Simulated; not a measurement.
# MgZnTe2 (ordered alloy on rocksalt lattice): maximally localised Wannier functions

Where do the localised orbitals of MgZnTe2 (ordered alloy on rocksalt lattice) sit, how far are they spread, and how do the settings change that? Plan: PBE, anion s p, 6×6×6; PBE, anion s p, 4×4×4; PBE, anion p, 6×6×6; PBE, metal d and anion p, 6×6×6; PBE, metal d and anion p, disentangled, 6×6×6; PBE, metal d, 6×6×6; r2SCAN, anion s p, 6×6×6; r2SCAN, metal d and anion p, 6×6×6 (level, trial orbitals, Wannier mesh).

Method: plane waves, PAW.

3 further runs of the same task are left out: 3 that didn't finish.

**1. Starting point**

Symmetry: R-3m, No. 166, trigonal system. Conventional cell: a = 4.131 Å, b = 4.131 Å, c = 20.336 Å, α = 90.00°, β = 90.00°, γ = 120.00°. Mg (site symmetry -3m) has 6 Te at 2.97 Å as nearest neighbours. Zn (site symmetry -3m) is surrounded by 6 Te at 2.89 Å. Te (site symmetry 3m) is surrounded by 3 Zn at 2.89 Å and 3 Mg at 2.97 Å.

As a file:

```
Mg Zn Te
1.0
     2.06550    1.19252    6.77858
    -2.06550    1.19252    6.77858
     0.00000   -2.38503    6.77858
Mg Zn Te
1 1 2
Direct
  0.00000 0.00000 0.00000
  0.50000 0.50000 0.50000
  0.24654 0.24654 0.24654
  0.75346 0.75346 0.75346
```

Cell and atoms come from an earlier r2SCAN relaxation. No run includes spin-orbit coupling, which matters for Te.

**2. PBE, anion s p, 6×6×6**

The input, input.yaml:

```yaml
crystal:
  lattice:
    - [2.065499632, 1.1925167686, 6.7785806062]
    - [-2.065499632, 1.1925167686, 6.7785806062]
    - [0.0, -2.3850335371, 6.7785806062]
  atoms:
    - { symbol: Mg, position: [1.0, 0.0, 0.0] }
    - { symbol: Zn, position: [0.5, 0.5, 0.5] }
    - { symbol: Te, position: [0.2465438961, 0.2465438961, 0.2465438961] }
    - { symbol: Te, position: [0.7534561039, 0.7534561039, 0.7534561039] }
kpoints:
  mp_grid: { grid: [6, 6, 6] }
  band_path:
    path:
      - [[0.0, 0.0, 0.0], [0.5, 0.5, 0.5], [0.8127004367876, 0.1872995632124, 0.5]]
      - [[0.5, -0.1872995632124, 0.1872995632124], [0.5, -1.381763929799e-16, -1.220581455311e-16], [0.0, 0.0, 0.0], [0.3436497816062, -0.3436497816062, -8.537906489485e-18]]
      - [[0.6563502183938, -1.120811327105e-16, 0.3436497816062], [0.5, -6.915329105564e-17, 0.5], [0.0, 0.0, 0.0]]
    npoints: 10
hamiltonian:
  xc: pbe
scf:
  occupations: { method: fermi_dirac, width: 0.02 }
  n_extra_bands: 6
output:
  forces: false
  stress: false
  eigenvalues: true
  wannier:
    kmesh: [6, 6, 6]
    projections: [{ species: Te, l: s, shell: 5 }, { species: Te, l: p, shell: 5 }]
    minimise: true
    write_hr: true
    conv_tol: 1.0e-08
    max_iter: 3000
  write_density: true
  write_potential: true
  elf: true
  volumetric_format: npy
```

Launch:

```console
> dft run input.yaml --threads 4 --pin off --max-ram 3686MiB --backend cpu --events-out ev --progress --plain --runs-dir out
```

What it wrote:

```text
Warning: RAYON_NUM_THREADS=4 ignored (pool sized by the plan → 4); use --threads N
basis.fft_grid_basis auto: the FFT boxes are laid along the combinations [[1, -1, 0], [0, 1, 0], [0, -1, 1]] of the cell's own vectors, 4.131, 7.186 and 4.131 Å long. The dense box has 30×50×30 points. Along the cell's own vectors, as sized, it would have 50×50×50, 2.78 times as many. Of the 12 symmetry operations that the crystal satisfies within crystal.symmetry.tolerance (time reversal apart; of a slab, those that keep its plane) the dense box along the cell's own vectors carries 12, and the one as laid loses 8 of those. basis.fft_grid_basis: typed keeps the cell's own vectors: state it where this run's energies or levels are differenced outside the engine with another run's, or held beside a run that keeps those vectors. Those combinations have planes normal to reciprocal vector 3, as the cell's own vectors have. Each planar average written beside output.write_density, output.write_potential has a row for each plane of the box: 30. The volumetric files lie along those combinations, not along the cell's own vectors: a cube or XSF file states them, and fields.json those of NumPy files.
scf.n_extra_bands = 6 over 27 filled bands (N_el = 54.0): the run solves 33 bands
Engine: dft, aarch64-unknown-linux-gnu
Pseudopotentials: kind: paw
Pseudopotential: Mg, paw, valence charge 10, recommended cutoff 420 eV (normal), Mg.paw
Pseudopotential: Zn, paw, valence charge 12, recommended cutoff 420 eV (normal), Zn.paw
Pseudopotential: Te, paw, valence charge 16, recommended cutoff 420 eV (normal), Te.paw
Functional definition: PBE
  parameter kappa = 0.804
  parameter beta = 0.06672455060314922
  exchange = pbe_x(kappa = kappa, mu = beta*pi^2/3)
  correlation = pbe_c(beta = beta)
Crystal: 4 atoms, lattice volume = 100.180 Å³
Basis set: ecut = 420 eV, 1925 PW (Γ), FFT grids on a1−a2, a2, −a2+a3
Bands: 33, of which v1, the nominal top of the filled ones, is band 27 counted from 1 (26 counted from 0)
Symmetry: 12 space group operations
Space group: R-3m (ITA 166), of the structure as read, at distance tolerance 4.6e-5 Å
k-points: 32 of 216
Non-local potential: Mg, projectors of the file, l = 0: 3, l = 1: 2, l = 2: 1
Non-local potential: Zn, projectors of the file, l = 0: 2, l = 1: 2, l = 2: 3, l = 3: 1
Non-local potential: Te, projectors of the file, l = 0: 2, l = 1: 2, l = 2: 2, l = 3: 2
PAW form: soft (Blöchl's): semilocal exchange-correlation on the pseudo side does not see the compensation charge
PAW one-centre angular grid: Mg, 110 points (default); XC on 64 Gauss nodes
PAW one-centre angular grid: Zn, 590 points (default); XC on 64 Gauss nodes
PAW one-centre angular grid: Te, 590 points (default); XC on 64 Gauss nodes
Initial density: superposition of atomic densities (neutral atoms: chi_scale 0, normalization atom), corrected by the library's trained network
Initial wavefunctions: pseudopotential atomic-orbital guess
Functional: x = pbe(κ = 0.804, μ = 0.2195149727645171), c = pbe(β = 0.06672455060314922)
SCF iter   1: F=—  HF=-19204.566548 eV  |F-HF|=—  |Δ(HF+E_count)|=         —  Δρ=1.09e-3  dr2=1.32e-3  ethr=1.77e-3  ⟨swp⟩=7.7  Hψ=4871  notcnv=0  defer=1
preconditioner: auto → Kerker (q_TF=auto, 2.461 Å⁻¹)  [metal: Δε(μ)=0.024 eV  Ē_g=9.687 eV  σ=0.020 eV  W_gap=0.28  n_scr=28 (ndim 8)  ℏωp=18.9 eV  f_vac=0.000  D(μ)=1.86/eV (n_scr^D=8)]
SCF iter   2: F=—  HF=-19204.564203 eV  |F-HF|=—  |Δ(HF+E_count)|=   2.34e-3  Δρ=8.44e-4  dr2=1.19e-3  ethr=2.45e-6  ⟨swp⟩=3.0  Hψ=2608  notcnv=0  defer=39
SCF iter   3: F=—  HF=-19204.564147 eV  |F-HF|=—  |Δ(HF+E_count)|=   5.60e-5  Δρ=4.44e-4  dr2=3.44e-4  ethr=2.20e-6  ⟨swp⟩=2.2  Hψ=1443  notcnv=0  defer=39
SCF iter   4: F=—  HF=-19204.564247 eV  |F-HF|=—  |Δ(HF+E_count)|=   9.98e-5  Δρ=2.74e-4  dr2=6.45e-5  ethr=6.37e-7  ⟨swp⟩=2.2  Hψ=1677  notcnv=0  defer=39
SCF iter   5: F=—  HF=-19204.564207 eV  |F-HF|=—  |Δ(HF+E_count)|=   4.03e-5  Δρ=1.60e-4  dr2=2.41e-5  ethr=1.19e-7  ⟨swp⟩=2.0  Hψ=1338  notcnv=0  defer=39
SCF iter   6: F=—  HF=-19204.564194 eV  |F-HF|=—  |Δ(HF+E_count)|=   1.24e-5  Δρ=3.41e-5  dr2=1.49e-6  ethr=4.46e-8  ⟨swp⟩=2.0  Hψ=1781  notcnv=0  defer=39
SCF iter   7: F=-19204.564195 eV  HF=-19204.564195 eV  |F-HF|=1.29e-9  |Δ(HF+E_count)|=   5.77e-7  Δρ=6.99e-6  dr2=4.16e-8  ethr=1.85e-10  ⟨swp⟩=7.0  Hψ=4532  notcnv=0
SCF 1 converged in 7 iterations: F = -19204.564195 eV  dr2 = 4.16e-8
NSCF: frozen V_eff on 73 k-points
NSCF: frozen V_eff on 35 k-points
the Wannier pass solved 35 of the 216 points of its mesh, and has the states at the others by symmetry: states obtained by the crystal's operations at points that were solved too leave a residual of 3.15e-13 eV (read by the count's bands and the next), within 8.33e-6 eV
NSCF: frozen V_eff on 35 k-points
the Wannier pass solved 35 of the 216 points of its mesh, and has the states at the others by symmetry: states obtained by the crystal's operations at points that were solved too leave a residual of 3.42e-13 eV (read by the count's bands and the next), within 8.33e-6 eV
SCF converged after 7 iterations
Free energy (F): -19204.564195 eV
Harris-Foulkes:  -19204.564195 eV  (|F-HF|=1.29e-9)
Internal energy: -19204.562016 eV  (E = F + TS)
E sigma→0 (E₀):  -19204.563105 eV
Entropy (-TS):   -0.002179 eV (-0.545 meV/atom)
Fermi energy:    8.596895 eV
--- Per-component energies (eV) ---
  E_band       = -809.231282
  E_kinetic    = 568.479864
  E_local      = -5649.820203  (includes V_loc(G=0)·N_el)
  E_nonlocal   = 91.220285
  E_hartree    = 2834.578531
  E_xc         = -414.399993
  E_vxc        = -297.325692  (∫ρ·V_xc dr)
  E_paw        = -11448.326844  (= ΣΔE_a)
  E_vpaw       = -1190.951738  (= ΣTr[D̂ρ^β])
  E_aug_tail   = -0.000747  (compensation charges beyond the density's cutoff)
  E_ewald      = -5186.292909
  E_smearing   = -0.002179  (= −TS)
  E_closure    = 0.000000  (closes the sum)
  Σ components = -19204.564195   (vs F -19204.564195, Δ=0.00e0)
--- Band table (eV; the first three rows and the last of 32) ---
  k-point 0: bands = ["-67.5725", "-34.3266", "-34.3266", "-34.3257", "-27.5092", "-27.5092", "-27.5091", "-27.5091", "-27.5019", "-27.5019", "-27.4998", "-27.4995", "-27.4995", "-27.4990", "-3.3529", "-2.0197", "1.6256", "1.6256", "1.6364", "1.7572", "1.7572", "3.1651", "8.2839", "8.2839", "8.4035", "8.4243", "8.4243", "9.9022", "11.6470", "12.6413", "12.6413", "13.9572", "14.9224"]
  k-point 1: bands = ["-67.5725", "-34.3268", "-34.3266", "-34.3257", "-27.5094", "-27.5090", "-27.5089", "-27.5087", "-27.5019", "-27.5014", "-27.4999", "-27.4994", "-27.4993", "-27.4987", "-3.1182", "-1.9287", "1.6369", "1.6411", "1.6870", "1.7519", "1.7594", "3.4503", "6.5396", "6.9009", "7.8075", "8.1797", "8.2202", "10.8586", "11.8205", "13.3175", "13.4199", "13.9789", "14.1958"]
  k-point 2: bands = ["-67.5725", "-34.3272", "-34.3268", "-34.3257", "-27.5098", "-27.5092", "-27.5085", "-27.5080", "-27.5018", "-27.5006", "-27.5003", "-27.4991", "-27.4984", "-27.4979", "-2.5111", "-1.7694", "1.6467", "1.6719", "1.7277", "1.7787", "1.7859", "4.0005", "4.9658", "5.1032", "7.1634", "7.5262", "7.7043", "9.8978", "11.2309", "13.4526", "14.2525", "14.5175", "14.9189"]
  k-point 31: bands = ["-67.5725", "-34.3266", "-34.3266", "-34.3257", "-27.5093", "-27.5093", "-27.5089", "-27.5089", "-27.5012", "-27.5012", "-27.5002", "-27.5002", "-27.4994", "-27.4994", "-2.9583", "-2.6386", "1.6268", "1.6268", "1.6924", "1.7572", "1.7572", "4.8612", "5.4268", "8.1674", "8.1674", "8.4996", "8.4996", "11.4794", "11.9189", "13.3239", "13.3239", "14.1644", "14.3095"]
Wannier search: line search 1 of at most 3000: gauge-dependent spread (as the search counts it) 5.8060046 Å², largest recent change 5.1e-1 Å² and fall left 1.1e-3 Å² against conv_tol 1.0e-8 Å², 0 stops escaped
```

Run time: 16 s. Hardware: 4 threads of Arm Neoverse N1, shared host; peak memory 0.63 GiB.

wannier.win names the bands that the functions span: 15-16, combinations of 22-28 (counted from 1; 27 are filled by count, though the bands overlap). Combinations are drawn from entangled bands, so such a model needn't follow any one band.

The head of wannier.spreads.toml:

```toml
omega_i_ang2 = 19.1205881703454
omega_d_ang2 = 0.0037582107707033346
omega_od_ang2 = 2.867233927656234
omega_total_ang2 = 21.99158030877234
least_projectability = 0.8047177099764667
b_vectors_match_mmn = true
n_iter = 32
converged = true
rejected_fitted_steps = 2
```

The functions (centres in Å, on-site energies from the highest level of the last filled band):

| n | x | y | z | spread (Å²) | on-site (eV) | nearest atoms | distance (Å) |
| --- | --- | --- | --- | --- | --- | --- | --- |
| 1 | -0.536 | -0.309 | 4.769 | 2.696 | -4.516 | Te3 | 0.67 |
| 2 | 0.536 | 0.309 | 15.567 | 2.696 | -4.516 | Te4 | 0.67 |
| 3 | 0.000 | 0.000 | 5.614 | 2.908 | -4.695 | Te3 | 0.60 |
| 4 | 0.536 | -0.309 | 4.769 | 2.696 | -4.516 | Te3 | 0.67 |
| 5 | 0.000 | 0.619 | 4.769 | 2.696 | -4.516 | Te3 | 0.67 |
| 6 | 0.000 | 0.000 | 14.722 | 2.908 | -4.695 | Te4 | 0.60 |
| 7 | -0.536 | 0.309 | 15.567 | 2.696 | -4.516 | Te4 | 0.67 |
| 8 | 0.000 | -0.619 | 15.567 | 2.696 | -4.516 | Te4 | 0.67 |

The largest hoppings ⟨m, 0|H|n, R⟩, one of each Hermitian pair (signs follow the phases of the functions):

| m | n | R | distance (Å) | t (eV) |
| --- | --- | --- | --- | --- |
| 3 | 4 | 0 0 0 | 1.05 | -2.077 |
| 3 | 5 | 0 0 0 | 1.05 | -2.077 |
| 2 | 6 | 0 0 0 | 1.05 | 2.077 |
| 6 | 8 | 0 0 0 | 1.05 | -2.077 |
| 1 | 3 | 0 0 0 | 1.05 | -2.077 |
| 6 | 7 | 0 0 0 | 1.05 | -2.077 |
| 2 | 8 | 0 0 0 | 1.07 | 1.989 |
| 4 | 5 | 0 0 0 | 1.07 | -1.989 |
| 2 | 7 | 0 0 0 | 1.07 | 1.989 |
| 7 | 8 | 0 0 0 | 1.07 | -1.989 |
| 1 | 4 | 0 0 0 | 1.07 | -1.989 |
| 1 | 5 | 0 0 0 | 1.07 | -1.989 |
| 5 | 4 | 0 1 -1 | 3.06 | -0.655 |
| 7 | 8 | 0 1 -1 | 3.06 | -0.655 |

Interpolated bands at the corners of the path, eV from the highest level of the last filled band:

| point | e1 | e2 | e3 | e4 | e5 | e6 | e7 | e8 |
| --- | --- | --- | --- | --- | --- | --- | --- | --- |
| Γ | -11.96 | -10.63 | -5.45 | -0.33 | -0.33 | -0.21 | -0.19 | -0.19 |
| T | -11.57 | -11.25 | -3.75 | -3.18 | -0.44 | -0.44 | -0.11 | -0.11 |
| H_2 | -10.39 | -10.38 | -5.03 | -4.26 | -3.32 | -3.09 | -1.57 | -1.46 |
| H_0 | -10.39 | -10.38 | -5.03 | -4.26 | -3.32 | -3.09 | -1.57 | -1.46 |
| L | -10.54 | -10.50 | -4.96 | -4.39 | -2.70 | -2.27 | -1.71 | -1.11 |
| Γ | -11.96 | -10.63 | -5.45 | -0.33 | -0.33 | -0.21 | -0.19 | -0.19 |
| S_0 | -10.40 | -10.36 | -5.03 | -4.07 | -3.73 | -2.86 | -1.85 | -1.34 |
| S_2 | -10.40 | -10.36 | -5.03 | -4.07 | -3.73 | -2.86 | -1.85 | -1.34 |
| F | -10.63 | -10.38 | -5.52 | -4.51 | -2.15 | -2.14 | -0.36 | -0.34 |
| Γ | -11.96 | -10.63 | -5.45 | -0.33 | -0.33 | -0.21 | -0.19 | -0.19 |

Along the path each interpolated band stays within 0.01, 0.00, 0.07, 0.12, 0.09, 0.05, 0.05, 0.03 eV of the nearest computed level, from the lowest band up.

The maps below are laid out on this run's own conventional cell (a, b, c = 4.131, 4.131, 20.336 Å).

Density in a lattice plane of the grid's cell (edges 4.13 and 20.34 Å, at 0.000 of the third edge), which holds Mg and Zn and Te.

Ten even steps from '0' (0.04 e/Å³) to '9' (41.34 e/Å³):
```
000000
000000
000000
000000
400000
000000
000000
000000
000000
900000
000000
000000
000000
000000
400000
000000
000000
000000
000000
700000
```
Columns run along the first of these edges and rows up along the second, over one cell in 6 and 20 even steps from the bottom left corner. Atoms in the plane (fractional): Mg at (0.00, 0.00), Zn at (0.00, 0.50), Te at (0.00, 0.25), Te at (0.00, 0.75).

ELF in the same plane.

Ten even steps from '0' (0.00) to '9' (0.72):
```
028882
028982
112321
785258
048184
796169
113431
029992
227872
012121
227872
029992
113431
796169
048184
785258
112321
028982
028882
232123
```
Columns run along the first of these edges and rows up along the second, over one cell in 6 and 20 even steps from the bottom left corner. Atoms in the plane (fractional): Mg at (0.00, 0.00), Zn at (0.00, 0.50), Te at (0.00, 0.25), Te at (0.00, 0.75).

Both are smooth fields of the valence electrons: close to the nuclei they are not physical.

Outside the cores ELF peaks at 0.78 on the Te–Mg line, 1.4 Å from Te; 0.67 on the Te–Zn line, 1.3 Å from Te.

**3. PBE, anion s p, 4×4×4**

Changes to input.yaml since step 2:

```diff
@@ -28,3 +28,3 @@
   wannier:
-    kmesh: [6, 6, 6]
+    kmesh: [4, 4, 4]
     projections: [{ species: Te, l: s, shell: 5 }, { species: Te, l: p, shell: 5 }]
@@ -34,5 +34 @@
     max_iter: 3000
-  write_density: true
-  write_potential: true
-  elf: true
-  volumetric_format: npy
```

Launch:

```console
> dft run input.yaml --threads 4 --pin off --max-ram 3686MiB --backend cpu --events-out ev --progress --plain --runs-dir out
```

What it wrote, cut to the lines that bear on the results:

```text
Warning: RAYON_NUM_THREADS=4 ignored (pool sized by the plan → 4); use --threads N
[...]
scf.n_extra_bands = 6 over 27 filled bands (N_el = 54.0): the run solves 33 bands
[...]
[... 4 set-up lines as earlier in the session ...]
[...]
SCF converged after 7 iterations
Free energy (F): -19204.564195 eV
[...]
E sigma→0 (E₀):  -19204.563105 eV
Entropy (-TS):   -0.002179 eV (-0.545 meV/atom)
Fermi energy:    8.596888 eV
[...]
--- Band table (eV; the first three rows and the last of 32) ---
[...]
Wannier search: line search 1 of at most 3000: gauge-dependent spread (as the search counts it) 5.6268648 Å², largest recent change 3.7e-1 Å² and fall left 1.5e-3 Å² against conv_tol 1.0e-8 Å², 0 stops escaped
```

Wall time 9.4 s (4 threads of Arm Neoverse N1, shared host); peak memory 0.44 GiB.

wannier.win names the bands that the functions span: 15-16, combinations of 22-28 (counted from 1; 27 are filled by count, though the bands overlap). Combinations are drawn from entangled bands, so such a model needn't follow any one band.

The head of wannier.spreads.toml:

```toml
omega_i_ang2 = 17.068039261882006
omega_d_ang2 = 0.0042160438454256505
omega_od_ang2 = 2.8908142245731354
omega_total_ang2 = 19.96306953030057
least_projectability = 0.8318583794840332
b_vectors_match_mmn = true
n_iter = 36
converged = true
rejected_fitted_steps = 1
```

The functions (centres in Å, on-site energies from the highest level of the last filled band):

| n | x | y | z | spread (Å²) | on-site (eV) | nearest atoms | distance (Å) |
| --- | --- | --- | --- | --- | --- | --- | --- |
| 1 | 0.550 | -0.317 | 4.766 | 2.424 | -4.492 | Te3 | 0.68 |
| 2 | -0.550 | 0.317 | 15.569 | 2.424 | -4.492 | Te4 | 0.68 |
| 3 | 0.000 | 0.000 | 5.624 | 2.709 | -4.734 | Te3 | 0.61 |
| 4 | -0.550 | -0.317 | 4.766 | 2.424 | -4.492 | Te3 | 0.68 |
| 5 | 0.000 | 0.635 | 4.766 | 2.424 | -4.492 | Te3 | 0.68 |
| 6 | 0.000 | 0.000 | 14.712 | 2.709 | -4.734 | Te4 | 0.61 |
| 7 | 0.550 | 0.317 | 15.569 | 2.424 | -4.492 | Te4 | 0.68 |
| 8 | 0.000 | -0.635 | 15.569 | 2.424 | -4.492 | Te4 | 0.68 |

Along the path each interpolated band stays within 0.03, 0.01, 0.08, 0.25, 0.20, 0.23, 0.11, 0.24 eV of the nearest computed level, from the lowest band up.

(Continued in part 2 of 4.)
